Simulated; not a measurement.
# Ge₂O (singlet): geometry optimisation

Program: an electronic-structure code, Gaussian basis. Level of theory: RKS PBE0/def2-TZVP. These are calculated values, not measurements.

**1. Starting geometry**

3 atoms, charge 0, spin multiplicity 1.

Atoms are counted from 1 here; the program's logs count them from 0.

Bond lengths: Ge1–Ge2 2.378 Å, Ge2–O3 1.593 Å. Angles: Ge1–Ge2–O3 131.6°.

Geometry (Å):

```
Ge   -1.37339   -0.34791   -0.00322
Ge    0.87513    0.42635    0.00372
O     2.26219   -0.35611   -0.00228
```

The start was built by rule and, where that kept it together, relaxed with GFN2-xTB. Sticks and bond lists go by distance. No spin-orbit coupling is included. 

**2. Relaxation**

Contents of in.yaml:

```yaml
crystal:
  periodic: [false, false, false]
  atoms:
    - {symbol: Ge, position_ang: [-1.373394, -0.347911, -0.003218]}
    - {symbol: Ge, position_ang: [0.875133, 0.426346, 0.003721]}
    - {symbol: O, position_ang: [2.262191, -0.356106, -0.002284]}
basis:
  gaussian: {orbitals: def2-TZVP}
hamiltonian: {xc: pbe0}
relax: {f_tol: 0.004, max_steps: 80}
```

Started as:

```bash
$ dft run in.yaml --threads 1 --pin off --events-out ev --progress --plain --max-ram 2176MiB
```

What time and memory should one allow on 1 thread of Arm Neoverse V1, shared host?

About 3.7 min, with a peak of 0.38 GiB.
